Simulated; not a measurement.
# Li2CdPb: one candidate structure, part 2 of 3

Aim: relax Li2CdPb from this start, KNbS2 type (P6_3/mmc, No. 194), and see where it ends.

DFT PBE, scalar-relativistic, plane waves, PAW.

### 3 Rough relaxation on the coarse mesh

Input file input.yaml:

```yaml
crystal:
  lattice:
    - [3.2347317661, 0.0, 0.0]
    - [-1.617365883, 2.8013598839, 0.0]
    - [0.0, 0.0, 15.685316305]
  atoms:
    - { symbol: Li, position: [0.3333333333, 0.6666666667, 0.153] }
    - { symbol: Li, position: [0.6666666667, 0.3333333333, 0.653] }
    - { symbol: Li, position: [0.3333333333, 0.6666666667, 0.347] }
    - { symbol: Li, position: [0.6666666667, 0.3333333333, 0.847] }
    - { symbol: Cd, position: [0.0, 0.0, 0.0] }
    - { symbol: Cd, position: [0.0, 0.0, 0.5] }
    - { symbol: Pb, position: [0.0, 0.0, 0.25] }
    - { symbol: Pb, position: [0.0, 0.0, 0.75] }
basis:
  ecutwfc: 420
kpoints:
  mp_grid: { grid: [6, 6, 1] }
hamiltonian:
  xc: pbe
scf:
  occupations: { method: gaussian, width: 0.1 }
  lower_state_search: "off"
output:
  forces: true
  stress: true
  eigenvalues: true
relax:
  adjacent_minimum: "off"
  f_tol: 0.04
  max_steps: 70
  cell: { stress_tol: 0.4 }
```

The run is started by

```console
$ dft run input.yaml --threads 1 --pin off --max-ram 2560MiB --backend cpu --events-out ev --progress --plain --runs-dir out
```

Log:

```text
Warning: RAYON_NUM_THREADS=1 ignored (pool sized by the plan → 1); use --threads N
Engine: dft, aarch64-unknown-linux-gnu
Pseudopotentials: kind: paw
Pseudopotential: Li, paw, valence charge 3, recommended cutoff 420 eV (normal), Li.paw
Pseudopotential: Cd, paw, valence charge 20, recommended cutoff 420 eV (normal), Cd.paw
Pseudopotential: Pb, paw, valence charge 14, recommended cutoff 420 eV (normal), Pb.paw
Functional definition: PBE
  parameter kappa = 0.804
  parameter beta = 0.06672455060314922
  exchange = pbe_x(kappa = kappa, mu = beta*pi^2/3)
  correlation = pbe_c(beta = beta)
Crystal: 8 atoms, lattice volume = 142.135 Å³
Basis set: ecut = 420 eV, 2825 PW (Γ), exchange–correlation on 48×48×216 points (8 copies of the dense FFT grid, shifted against one another)
Bands: 48, of which v1, the nominal top of the filled ones, is band 40 counted from 1 (39 counted from 0)
Symmetry: 24 space group operations
Space group: P63/mmc (ITA 194), of the structure as read, at distance tolerance 5.2e-5 Å
k-points: 7 of 36
Non-local potential: Li, projectors of the file, l = 0: 3, l = 1: 2, l = 2: 1
Non-local potential: Cd, projectors of the file, l = 0: 3, l = 1: 2, l = 2: 2, l = 3: 1
Non-local potential: Pb, projectors of the file, l = 0: 2, l = 1: 2, l = 2: 2, l = 3: 2
PAW form: soft (Blöchl's): semilocal exchange-correlation on the pseudo side does not see the compensation charge
PAW one-centre angular grid: Li, 110 points (default); XC on 64 Gauss nodes
PAW one-centre angular grid: Cd, 590 points (default); XC on 64 Gauss nodes
PAW one-centre angular grid: Pb, 590 points (default); XC on 64 Gauss nodes
Initial density: superposition of atomic densities (neutral atoms: chi_scale 0, normalization atom), corrected by the library's trained network
Initial wavefunctions: pseudopotential atomic-orbital guess
Functional: x = pbe(κ = 0.804, μ = 0.2195149727645171), c = pbe(β = 0.06672455060314922)
SCF iter   1: F=—  HF=-41138.009359 eV  |F-HF|=—  |Δ(HF+E_count)|=         —  Δρ=2.62e-3  dr2=6.12e-2  ethr=1.77e-3  ⟨swp⟩=11.7  Hψ=1522  notcnv=0  defer=1
preconditioner: auto → Kerker (q_TF=auto, 2.479 Å⁻¹)  [metal: Δε(μ)=0.053 eV  Ē_g=13.808 eV  σ=0.100 eV  W_gap=0.29  n_scr=42 (ndim 8)  ℏωp=23.3 eV  f_vac=0.000  D(μ)=6.33/eV (n_scr^D=68)]
SCF iter   2: F=—  HF=-41138.005748 eV  |F-HF|=—  |Δ(HF+E_count)|=   3.61e-3  Δρ=1.74e-3  dr2=2.75e-2  ethr=7.66e-5  ⟨swp⟩=1.3  Hψ=400  notcnv=0  defer=2
SCF iter   3: F=—  HF=-41138.001708 eV  |F-HF|=—  |Δ(HF+E_count)|=   4.04e-3  Δρ=3.97e-4  dr2=1.58e-3  ethr=3.43e-5  ⟨swp⟩=1.9  Hψ=346  notcnv=0  defer=2
SCF iter   4: F=—  HF=-41138.001482 eV  |F-HF|=—  |Δ(HF+E_count)|=   2.27e-4  Δρ=1.59e-4  dr2=1.65e-4  ethr=1.97e-6  ⟨swp⟩=1.9  Hψ=368  notcnv=0  defer=2
SCF iter   5: F=—  HF=-41138.001451 eV  |F-HF|=—  |Δ(HF+E_count)|=   3.03e-5  Δρ=5.82e-5  dr2=2.07e-5  ethr=2.06e-7  ⟨swp⟩=1.9  Hψ=347  notcnv=0  defer=2
SCF iter   6: F=—  HF=-41138.001524 eV  |F-HF|=—  |Δ(HF+E_count)|=   7.27e-5  Δρ=1.92e-5  dr2=2.37e-6  ethr=2.59e-8  ⟨swp⟩=2.0  Hψ=396  notcnv=0  defer=2
SCF iter   7: F=—  HF=-41138.001524 eV  |F-HF|=—  |Δ(HF+E_count)|=   5.09e-7  Δρ=6.47e-6  dr2=1.48e-7  ethr=2.96e-9  ⟨swp⟩=2.0  Hψ=348  notcnv=0  defer=2
SCF iter   8: F=-41138.001524 eV  HF=-41138.001524 eV  |F-HF|=6.24e-9  |Δ(HF+E_count)|=   1.58e-8  Δρ=2.34e-6  dr2=1.17e-8  ethr=1.25e-10  ⟨swp⟩=10.7  Hψ=1356  notcnv=0
SCF 1 converged in 8 iterations: F = -41138.001524 eV  dr2 = 1.17e-8
relax step   1: F+E_penalty+E_count = -41138.00152355 eV  Δ(F+E_penalty+E_count) = +0.000e0 eV  max|allowed force component| = 2.734e0 eV/Å  Δτ_max = 0.0000 Å  P = +16.093 GPa  Ω = 142.135 Å³  (8 SCF iters, dr2 threshold 1.00e-7 eV, accepted)
Crystal: 8 atoms, lattice volume = 158.390 Å³
Basis set: ecut = 420 eV, 3115 PW (Γ), exchange–correlation on 48×48×216 points (8 copies of the dense FFT grid, shifted against one another)
Initial density: handed on by an earlier stage of this run
Initial wavefunctions: those handed on with the density
SCF iter   1: F=—  HF=-41141.003910 eV  |F-HF|=—  |Δ(HF+E_count)|=         —  Δρ=1.40e-2  dr2=2.85e0  ethr=3.10e-3  ⟨swp⟩=9.1  Hψ=1416  notcnv=0
preconditioner: auto → Resta (q_TF=auto, 2.435 Å⁻¹)  ε∞=3.7  [insulator: Δε(μ)=0.194 eV  Ē_g=13.395 eV  σ=0.100 eV  W_gap=0.57  n_scr=42 (ndim 8)  ℏωp=22.1 eV  f_vac=0.000  D(μ)=2.66/eV (n_scr^D=8)  ε∞_Penn≈3.7]
SCF iter   2: F=—  HF=-41140.649519 eV  |F-HF|=—  |Δ(HF+E_count)|=   3.54e-1  Δρ=5.24e-3  dr2=9.50e-2  ethr=3.10e-3  ⟨swp⟩=2.9  Hψ=452  notcnv=0  defer=12
SCF iter   3: F=—  HF=-41140.631308 eV  |F-HF|=—  |Δ(HF+E_count)|=   1.82e-2  Δρ=2.88e-3  dr2=1.45e-2  ethr=1.19e-4  ⟨swp⟩=2.0  Hψ=376  notcnv=0  defer=12
SCF iter   4: F=—  HF=-41140.629004 eV  |F-HF|=—  |Δ(HF+E_count)|=   2.30e-3  Δρ=8.14e-4  dr2=1.52e-3  ethr=1.81e-5  ⟨swp⟩=2.0  Hψ=529  notcnv=0  defer=12
SCF iter   5: F=—  HF=-41140.628786 eV  |F-HF|=—  |Δ(HF+E_count)|=   2.19e-4  Δρ=2.20e-4  dr2=1.73e-4  ethr=1.91e-6  ⟨swp⟩=2.3  Hψ=505  notcnv=0  defer=12
SCF iter   6: F=—  HF=-41140.628781 eV  |F-HF|=—  |Δ(HF+E_count)|=   4.85e-6  Δρ=5.67e-5  dr2=5.39e-6  ethr=2.16e-7  ⟨swp⟩=2.0  Hψ=443  notcnv=0  defer=12
SCF iter   7: F=-41140.628783 eV  HF=-41140.628783 eV  |F-HF|=1.33e-7  |Δ(HF+E_count)|=   2.28e-6  Δρ=8.00e-6  dr2=2.20e-7  ethr=1.00e-9  ⟨swp⟩=11.6  Hψ=1537  notcnv=0
the search or the solves at the SCF's close seem to have found levels that the self-consistency loop had missed (the run counts 1). By its estimate they hold under 1e-12 electrons; where the run keeps them, the occupations were computed again with them
SCF 2 converged in 7 iterations: F = -41140.628783 eV  dr2 = 2.20e-7
relax step   2: F+E_penalty+E_count = -41140.62878294 eV  Δ(F+E_penalty+E_count) = -2.627e0 eV  max|allowed force component| = 1.231e0 eV/Å  Δτ_max = 0.1962 Å  P = +6.189 GPa  Ω = 158.390 Å³  energy of the carried Pulay correction = -2.851e-3 eV  (7 SCF iters, dr2 threshold 8.00e-7 eV, accepted)
Crystal: 8 atoms, lattice volume = 166.606 Å³
Basis set: ecut = 420 eV, 3273 PW (Γ), exchange–correlation on 48×48×216 points (8 copies of the dense FFT grid, shifted against one another)
iter 1 solved again at ethr=1.54e-3 eV; its pass at ethr=3.10e-3 eV (dr2=1.23e0 eV) is discarded
SCF iter   1: F=—  HF=-41141.745386 eV  |F-HF|=—  |Δ(HF+E_count)|=         —  Δρ=8.98e-3  dr2=1.23e0  ethr=1.54e-3  ⟨swp⟩=1.1  Hψ=1738  notcnv=0
preconditioner: auto → Resta (q_TF=auto, 2.414 Å⁻¹)  ε∞=3.6  [insulator: Δε(μ)=0.138 eV  Ē_g=13.232 eV  σ=0.100 eV  W_gap=0.65  n_scr=42 (ndim 8)  ℏωp=21.5 eV  f_vac=0.000  D(μ)=2.80/eV (n_scr^D=8)  ε∞_Penn≈3.6]
SCF iter   2: F=—  HF=-41141.517255 eV  |F-HF|=—  |Δ(HF+E_count)|=   2.28e-1  Δρ=3.43e-3  dr2=3.96e-2  ethr=1.53e-3  ⟨swp⟩=3.3  Hψ=437  notcnv=0
preconditioner: auto → Kerker (q_TF=auto, 2.414 Å⁻¹)  [metal: Δε(μ)=0.094 eV  Ē_g=13.243 eV  σ=0.100 eV  W_gap=0.49  n_scr=42 (ndim 8)  ℏωp=21.5 eV  f_vac=0.000  D(μ)=5.03/eV (n_scr^D=42)]
SCF iter   3: F=—  HF=-41141.514304 eV  |F-HF|=—  |Δ(HF+E_count)|=   2.95e-3  Δρ=1.85e-3  dr2=2.76e-2  ethr=4.95e-5  ⟨swp⟩=1.6  Hψ=402  notcnv=0  defer=1
SCF iter   4: F=—  HF=-41141.513806 eV  |F-HF|=—  |Δ(HF+E_count)|=   4.98e-4  Δρ=1.52e-3  dr2=2.31e-2  ethr=3.45e-5  ⟨swp⟩=2.0  Hψ=356  notcnv=0  defer=1
SCF iter   5: F=—  HF=-41141.512626 eV  |F-HF|=—  |Δ(HF+E_count)|=   1.18e-3  Δρ=1.12e-3  dr2=1.29e-2  ethr=2.88e-5  ⟨swp⟩=1.0  Hψ=325  notcnv=0  defer=1
SCF iter   6: F=—  HF=-41141.511617 eV  |F-HF|=—  |Δ(HF+E_count)|=   1.01e-3  Δρ=6.15e-4  dr2=4.57e-3  ethr=1.61e-5  ⟨swp⟩=1.0  Hψ=325  notcnv=0  defer=1
SCF iter   7: F=—  HF=-41141.511142 eV  |F-HF|=—  |Δ(HF+E_count)|=   4.75e-4  Δρ=1.75e-4  dr2=4.43e-4  ethr=5.72e-6  ⟨swp⟩=1.1  Hψ=326  notcnv=0  defer=1
SCF iter   8: F=—  HF=-41141.511280 eV  |F-HF|=—  |Δ(HF+E_count)|=   1.38e-4  Δρ=5.80e-5  dr2=5.12e-5  ethr=5.54e-7  ⟨swp⟩=2.0  Hψ=354  notcnv=0  defer=1
SCF iter   9: F=—  HF=-41141.511276 eV  |F-HF|=—  |Δ(HF+E_count)|=   3.90e-6  Δρ=1.32e-5  dr2=2.67e-6  ethr=6.40e-8  ⟨swp⟩=1.9  Hψ=337  notcnv=0  defer=1
SCF iter  10: F=-41141.511275 eV  HF=-41141.511276 eV  |F-HF|=4.06e-7  |Δ(HF+E_count)|=   1.95e-7  Δρ=5.50e-6  dr2=4.59e-7  ethr=1.00e-9  ⟨swp⟩=8.9  Hψ=1167  notcnv=0
SCF 3 converged in 10 iterations: F = -41141.511275 eV  dr2 = 4.59e-7
relax step   3: F+E_penalty+E_count = -41141.51127513 eV  Δ(F+E_penalty+E_count) = -8.825e-1 eV  max|allowed force component| = 5.384e-1 eV/Å  Δτ_max = 0.1452 Å  P = +2.511 GPa  Ω = 166.606 Å³  energy of the carried Pulay correction = -4.171e-3 eV  (10 SCF iters, dr2 threshold 8.00e-7 eV, accepted)
[... 12 lines left out ...]
relax step   4: F+E_penalty+E_count = -41141.90024720 eV  Δ(F+E_penalty+E_count) = -3.890e-1 eV  max|allowed force component| = 1.111e-1 eV/Å  Δτ_max = 0.0918 Å  P = +0.829 GPa  Ω = 171.028 Å³  energy of the carried Pulay correction = -4.852e-3 eV  (7 SCF iters, dr2 threshold 8.00e-7 eV, accepted)
[... 11 lines left out ...]
relax step   5: F+E_penalty+E_count = -41142.01176935 eV  Δ(F+E_penalty+E_count) = -1.115e-1 eV  max|allowed force component| = 3.685e-2 eV/Å  Δτ_max = 0.0334 Å  P = +0.314 GPa  Ω = 173.662 Å³  energy of the carried Pulay correction = -5.249e-3 eV  (6 SCF iters, dr2 threshold 8.00e-7 eV, accepted)
[... 10 lines left out ...]
relax step   6: F+E_penalty+E_count = -41142.01492231 eV  Δ(F+E_penalty+E_count) = -3.153e-3 eV  max|allowed force component| = 1.142e-2 eV/Å  Δτ_max = 0.0093 Å  P = -0.001 GPa  Ω = 175.124 Å³  energy of the carried Pulay correction = -5.465e-3 eV  (5 SCF iters, dr2 threshold 8.00e-7 eV, accepted)
[... 11 lines left out ...]
relax step   7: F+E_penalty+E_count = -41142.06193218 eV  Δ(F+E_penalty+E_count) = -4.701e-2 eV  max|allowed force component| = 1.181e-2 eV/Å  Δτ_max = 0.0000 Å  P = +0.499 GPa  Ω = 175.124 Å³  stress off target by 1.20e0 GPa  SCF on the basis re-selected at this cell (its energy is not comparable with the rows above)  (6 SCF iters)
[... 11 lines left out ...]
relax step   8: F+E_penalty+E_count = -41142.07234287 eV  Δ(F+E_penalty+E_count) = -1.041e-2 eV  max|allowed force component| = 4.948e-3 eV/Å  Δτ_max = 0.0077 Å  P = +0.225 GPa  Ω = 177.180 Å³  energy of the carried Pulay correction = -3.102e-4 eV  (5 SCF iters, dr2 threshold 8.00e-7 eV, accepted)
[... 10 lines left out ...]
relax step   9: F+E_penalty+E_count = -41142.07386567 eV  Δ(F+E_penalty+E_count) = -1.523e-3 eV  max|allowed force component| = 3.244e-4 eV/Å  Δτ_max = 0.0010 Å  P = +0.007 GPa  Ω = 178.715 Å³  energy of the carried Pulay correction = -5.365e-4 eV  (5 SCF iters, dr2 threshold 4.67e-7 eV, accepted)
iter 1 solved again at ethr=5.93e-8 eV; its pass at ethr=3.10e-3 eV (dr2=4.74e-5 eV) is discarded
SCF iter   1: F=—  HF=-41142.074344 eV  |F-HF|=—  |Δ(HF+E_count)|=         —  Δρ=5.57e-5  dr2=6.72e-7  ethr=5.93e-8  ⟨swp⟩=3.6  Hψ=2266  notcnv=0
preconditioner: auto → Resta (q_TF=auto, 2.386 Å⁻¹)  ε∞=3.5  [insulator: Δε(μ)=0.286 eV  Ē_g=13.105 eV  σ=0.100 eV  W_gap=0.73  n_scr=44 (ndim 8)  ℏωp=20.8 eV  f_vac=0.000  D(μ)=3.41/eV (n_scr^D=10)  ε∞_Penn≈3.5]
SCF iter   2: F=—  HF=-41142.074349 eV  |F-HF|=—  |Δ(HF+E_count)|=   5.12e-6  Δρ=2.70e-5  dr2=1.55e-7  ethr=8.40e-10  ⟨swp⟩=2.0  Hψ=605  notcnv=0
SCF iter   3: F=—  HF=-41142.074356 eV  |F-HF|=—  |Δ(HF+E_count)|=   7.28e-6  Δρ=7.16e-6  dr2=2.04e-8  ethr=1.94e-10  ⟨swp⟩=2.3  Hψ=475  notcnv=0
SCF iter   4: F=-41142.074356 eV  HF=-41142.074356 eV  |F-HF|=5.68e-10  |Δ(HF+E_count)|=   4.50e-7  Δρ=8.93e-7  dr2=2.37e-9  ethr=6.40e-12  ⟨swp⟩=7.3  Hψ=1350  notcnv=0
SCF 10 converged in 4 iterations: F = -41142.074356 eV  dr2 = 2.37e-9
relax step  10: F+E_penalty+E_count = -41142.07435650 eV  Δ(F+E_penalty+E_count) = -4.908e-4 eV  max|allowed force component| = 3.221e-4 eV/Å  Δτ_max = 0.0000 Å  P = +0.006 GPa  Ω = 178.715 Å³  stress off target by 6.94e-3 GPa  SCF on the basis re-selected at this cell (its energy is not comparable with the rows above)  (4 SCF iters)
basis re-selected at this cell: Δ(F+E_penalty+E_count) = -4.908e-4 eV, ΔP = -0.001 GPa vs the last step (what re-selecting the basis moved, of the pressure what is left beyond the Pulay correction that the steps carried, after the strain that the cell walked since its last selection, with what the two solves' SCF thresholds leave and, on support functions, any second-order correction that the steps lacked; it is no measure of the basis error at this ecutwfc). This SCF's stress stands 6.94e-3 GPa from its target on what of the cell is left free (relax.cell.stress_tol is 4.00e-1 GPa) and its largest allowed force component is 3.22e-4 eV/Å (relax.f_tol is 4.00e-2 eV/Å): within both
SCF converged after 4 iterations
Free energy (F): -41142.074356 eV
Harris-Foulkes:  -41142.074356 eV  (|F-HF|=5.68e-10)
Internal energy: -41142.057295 eV  (E = F + TS)
E sigma→0 (E₀):  -41142.065826 eV
Entropy (-TS):   -0.017062 eV (-2.133 meV/atom)
Fermi energy:    7.628016 eV
--- Per-component energies (eV) ---
  E_band       = -1504.914477
  E_kinetic    = 1676.058521
  E_local      = -11566.478548  (includes V_loc(G=0)·N_el)
  E_nonlocal   = 629.481474
  E_hartree    = 5160.684254
  E_xc         = -836.775612
  E_vxc        = -762.359137  (∫ρ·V_xc dr)
  E_paw        = -29062.643590  (= ΣΔE_a)
  E_vpaw       = -1802.986071  (= ΣTr[D̂ρ^β])
  E_aug_tail   = 0.000148  (compensation charges beyond the density's cutoff)
  E_ewald      = -7142.383941
  E_smearing   = -0.017062  (= −TS)
  E_closure    = -0.000000  (closes the sum)
  Σ components = -41142.074356   (vs F -41142.074356, Δ=0.00e0)
--- Forces (eV/Å), atoms counted from 1 ---
  atom   1  Li     0.00000000    -0.00000000    -0.00032210
  atom   2  Li    -0.00000000     0.00000000    -0.00032210
  atom   3  Li     0.00000000    -0.00000000     0.00032210
  atom   4  Li    -0.00000000     0.00000000     0.00032210
  atom   5  Cd    -0.00000000    -0.00000000     0.00000000
  atom   6  Cd     0.00000000    -0.00000000     0.00000000
  atom   7  Pb    -0.00000000     0.00000000    -0.00000000
  atom   8  Pb     0.00000000    -0.00000000     0.00000000
  max |Σ_I F_I| component: 1.39e-17 eV/Å
--- Stress (GPa, compression-positive) ---
        0.004873      -0.000000      -0.000000
       -0.000000       0.004873       0.000000
       -0.000000       0.000000       0.006944
  P = ⅓ Tr σ = 0.0056 GPa (0.056 kbar)
--- Band table (eV; the first three rows and the last of 7) ---
  k-point 0: bands = ["-95.0608", "-95.0608", "-56.1047", "-56.1047", "-56.1007", "-56.1007", "-56.1007", "-56.1007", "-38.8995", "-38.8995", "-38.8995", "-38.8995", "-9.3501", "-9.3501", "-9.3501", "-9.3501", "-9.3235", "-9.3235", "-9.0141", "-9.0141", "-9.0140", "-9.0140", "-3.3144", "-3.3133", "-1.2461", "-1.2450", "-1.0337", "-1.0337", "-1.0337", "-1.0337", "-0.7202", "-0.7202", "-0.7202", "-0.7202", "1.4513", "1.5105", "3.8998", "4.3786", "5.6657", "6.6083", "9.4005", "11.4119", "12.0798", "15.6675", "15.7428", "15.8191", "15.8191", "15.8393"]
  k-point 1: bands = ["-95.0606", "-95.0606", "-56.1044", "-56.1044", "-56.1041", "-56.1041", "-56.1016", "-56.1016", "-38.8982", "-38.8982", "-38.8982", "-38.8982", "-9.3913", "-9.3913", "-9.2492", "-9.2492", "-9.2307", "-9.2307", "-9.0768", "-9.0767", "-9.0278", "-9.0278", "-2.7917", "-2.7903", "-1.1777", "-1.1768", "-1.0383", "-1.0374", "-0.9034", "-0.9034", "-0.8379", "-0.8377", "-0.7414", "-0.7414", "1.9513", "2.0130", "4.4013", "4.9115", "6.1720", "7.2215", "9.6616", "11.4999", "11.7400", "12.0648", "12.3513", "14.2512", "14.2803", "14.7017"]
  k-point 2: bands = ["-95.0603", "-95.0603", "-56.1108", "-56.1108", "-56.1037", "-56.1037", "-56.1034", "-56.1034", "-38.8956", "-38.8956", "-38.8956", "-38.8956", "-9.4806", "-9.4806", "-9.1976", "-9.1976", "-9.0551", "-9.0551", "-9.0526", "-9.0526", "-9.0404", "-9.0404", "-1.2975", "-1.2962", "-1.2175", "-1.2105", "-1.0488", "-1.0464", "-0.8446", "-0.8352", "-0.7860", "-0.7860", "-0.6267", "-0.6267", "3.5735", "3.6546", "5.7401", "6.3623", "6.7256", "6.7850", "7.5837", "8.8810", "10.0978", "10.3673", "10.8615", "11.9339", "12.4365", "12.4638"]
  k-point 6: bands = ["-95.0600", "-95.0600", "-56.1103", "-56.1103", "-56.1103", "-56.1103", "-56.1032", "-56.1032", "-38.8937", "-38.8937", "-38.8937", "-38.8937", "-9.1880", "-9.1880", "-9.1830", "-9.1830", "-9.1798", "-9.1798", "-9.1793", "-9.1793", "-9.0057", "-9.0057", "-1.0109", "-1.0109", "-1.0109", "-1.0109", "-0.8902", "-0.8902", "-0.8902", "-0.8902", "-0.7955", "-0.7945", "1.1301", "1.1329", "5.8218", "5.8218", "5.9073", "5.9073", "7.0143", "7.4342", "7.8700", "8.4417", "8.4417", "8.6191", "8.6191", "9.1862", "9.8866", "10.6719"]
--- Relaxed structure (8 steps of the walk, 8 accepted, 2 SCFs on fresh bases) ---
  F+E_penalty+E_count = -41142.07435650 eV   max|allowed force component| = 3.221e-4 eV/Å   (the final SCF, on the basis selected at the relaxed cell)
  cell:  # Å, volume = 178.7151 Å³
    - [3.289604826066163, -2.935717701918898e-11, -7.202267697041796e-33]
    - [-1.6448024130076573, 2.848881347799866, -1.4990171183849532e-33]
    - [-1.7944387562852656e-32, -2.778485816183638e-32, 19.06966917019003]
  atoms:
    - { symbol: Li, position: [0.3333333333333333, 0.6666666666666667, 0.12427041368577421] }
    - { symbol: Li, position: [0.6666666666666667, 0.3333333333333333, 0.6242704136857743] }
    - { symbol: Li, position: [0.3333333333333333, 0.6666666666666667, 0.37572958631422576] }
    - { symbol: Li, position: [0.6666666666666667, 0.3333333333333333, 0.8757295863142259] }
    - { symbol: Cd, position: [-1.502320809128959e-33, 2.596021937254975e-35, -2.764884434341675e-19] }
    - { symbol: Cd, position: [-5.731361873811042e-34, -1.8440707571196457e-35, 0.5] }
    - { symbol: Pb, position: [1.2478469666624743e-33, 2.001085324840587e-33, 0.25] }
    - { symbol: Pb, position: [3.1235261404289054e-33, -2.1067165623054566e-33, 0.7500000000000001] }
```

Wall time 40 s (1 thread of Arm Neoverse V1, shared host); peak memory 0.45 GiB.

The steps of the relaxation:

| step | E - E(step 1) (eV/cell) | largest force component (eV/Å) | pressure (GPa) | volume (Å³) |
| --- | --- | --- | --- | --- |
| 1 | 0.0000 | 2.7338 | 16.09 | 142.13 |
| 2 | -2.6273 | 1.2311 | 6.19 | 158.39 |
| 3 | -3.5098 | 0.5384 | 2.51 | 166.61 |
| 4 | -3.8987 | 0.1111 | 0.83 | 171.03 |
| 5 | -4.0102 | 0.0369 | 0.31 | 173.66 |
| 6 | -4.0134 | 0.0114 | 0.00 | 175.12 |
| 7 | -4.0604 | 0.0118 | 0.50 | 175.12 |
| 8 | -4.0708 | 0.0049 | 0.23 | 177.18 |
| 9 | -4.0723 | 0.0003 | 0.01 | 178.72 |
| 10 | -4.0728 | 0.0003 | 0.01 | 178.72 |

Step 1 is the start. Steps 7, 10 each repeat the geometry before them on a plane-wave basis chosen anew, so the energy can jump there without any move.

|  | before | after | change |
| --- | --- | --- | --- |
| a (Å) | 3.235 | 3.290 | +1.7 % |
| b (Å) | 3.235 | 3.290 | +1.7 % |
| c (Å) | 15.685 | 19.070 | +21.6 % |
| volume (Å³/atom) | 17.77 | 22.34 | +25.7 % |
| shortest distance (Å) | 2.409 | 3.037 | +26.1 % |
| space group (0.01 Å) | P6_3/mmc | P6_3/mmc | same |

Forces and stress were held to the start's 24 operations: a distortion of lower symmetry was not tested.

(Part 2 of 3 ends here.)
